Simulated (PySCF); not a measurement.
# C3H9Yb (Yb(CH3)3-): the cost of one run

Program: PySCF 2.14.0. Level of theory: PBE0, Yb lcecp-0-SVP with ECP60, C def2-SVP, H def2-SVP; scalar-relativistic core potentials, no spin–orbit coupling. These are calculated values, not measurements.

1 further run of the same task is left out (for a known fault of the program).

**1. Starting geometry**

13 atoms, charge -1, spin multiplicity 1.

Bond lengths: Yb1–C2 2.544 Å, Yb1–C6 2.544 Å, Yb1–C10 2.544 Å, C2–H3 1.090 Å, C2–H4 1.090 Å, C2–H5 1.090 Å, C6–H7 1.090 Å, C6–H8 1.090 Å, C6–H9 1.090 Å, C10–H11 1.090 Å, C10–H12 1.090 Å, C10–H13 1.090 Å. Angles: C2–Yb1–C6 120.0°, C2–Yb1–C10 120.0°, C6–Yb1–C10 120.0°, Yb1–C2–H3 109.5°, Yb1–C2–H4 109.5°, Yb1–C2–H5 109.5°, H3–C2–H4 109.5°, H3–C2–H5 109.5°, H4–C2–H5 109.5°, Yb1–C6–H7 109.5°, Yb1–C6–H8 109.5°, Yb1–C6–H9 109.5°, H7–C6–H8 109.5°, H7–C6–H9 109.5°, H8–C6–H9 109.5°, Yb1–C10–H11 109.5°, Yb1–C10–H12 109.5°, Yb1–C10–H13 109.5° and more.

As a file:

```csv
atom,x (Å),y (Å),z (Å)
Yb1,0.00000,0.00000,0.00000
C2,2.54360,0.00000,0.00000
H3,2.90690,0.51380,-0.89000
H4,2.90690,0.51380,0.89000
H5,2.90690,-1.02770,0.00000
C6,-1.27180,2.20280,0.00000
H7,-1.89850,2.26050,-0.89000
H8,-1.89850,2.26050,0.89000
H9,-0.56350,3.03130,0.00000
C10,-1.27180,-2.20280,0.00000
H11,-1.00850,-2.77440,-0.89000
H12,-1.00850,-2.77440,0.89000
H13,-2.34350,-2.00360,0.00000
```

Formal oxidation states: Yb +2. Each metal's 14 4f electrons lie in its core potential, so multiplicities, spins and levels count the valence alone.

**2. SCF at the start, singlet**

run.py (the lines that set the calculation) reads:

```python
mol = gto.M(atom='''
Yb     0.00000     0.00000     0.00000
C      2.54360     0.00000     0.00000
H      2.90690     0.51380    -0.89000
H      2.90690     0.51380     0.89000
H      2.90690    -1.02770     0.00000
C     -1.27180     2.20280     0.00000
H     -1.89850     2.26050    -0.89000
H     -1.89850     2.26050     0.89000
H     -0.56350     3.03130     0.00000
C     -1.27180    -2.20280     0.00000
H     -1.00850    -2.77440    -0.89000
H     -1.00850    -2.77440     0.89000
H     -2.34350    -2.00360     0.00000''',
    basis={'Yb': 'lcecp-0-SVP', 'C': 'def2-SVP', 'H': 'def2-SVP'},
    ecp={'Yb': 'lcecp-0-SVP'},
    charge=-1, spin=0)
mf = dft.RKS(mol, xc='PBE0')
mf.grids.atom_grid = (50, 194)  # f atoms: unpruned, at least (60, 302)
mf = mf.density_fit()  # fitting sets: Yb AutoAux, C def2-universal-JKFIT, H def2-universal-JKFIT
mf.conv_tol = 1e-08; mf.max_cycle = 55
mf.kernel(dm0)  # dm0: free metal ions and neutral atoms
```

The run is started by

```
> OMP_NUM_THREADS=2 python run.py
```

What time and memory should one allow on 2 threads of Intel Xeon 6975P-C (Granite Rapids), shared host?

About 3.5 s, with a peak of 0.78 GiB.
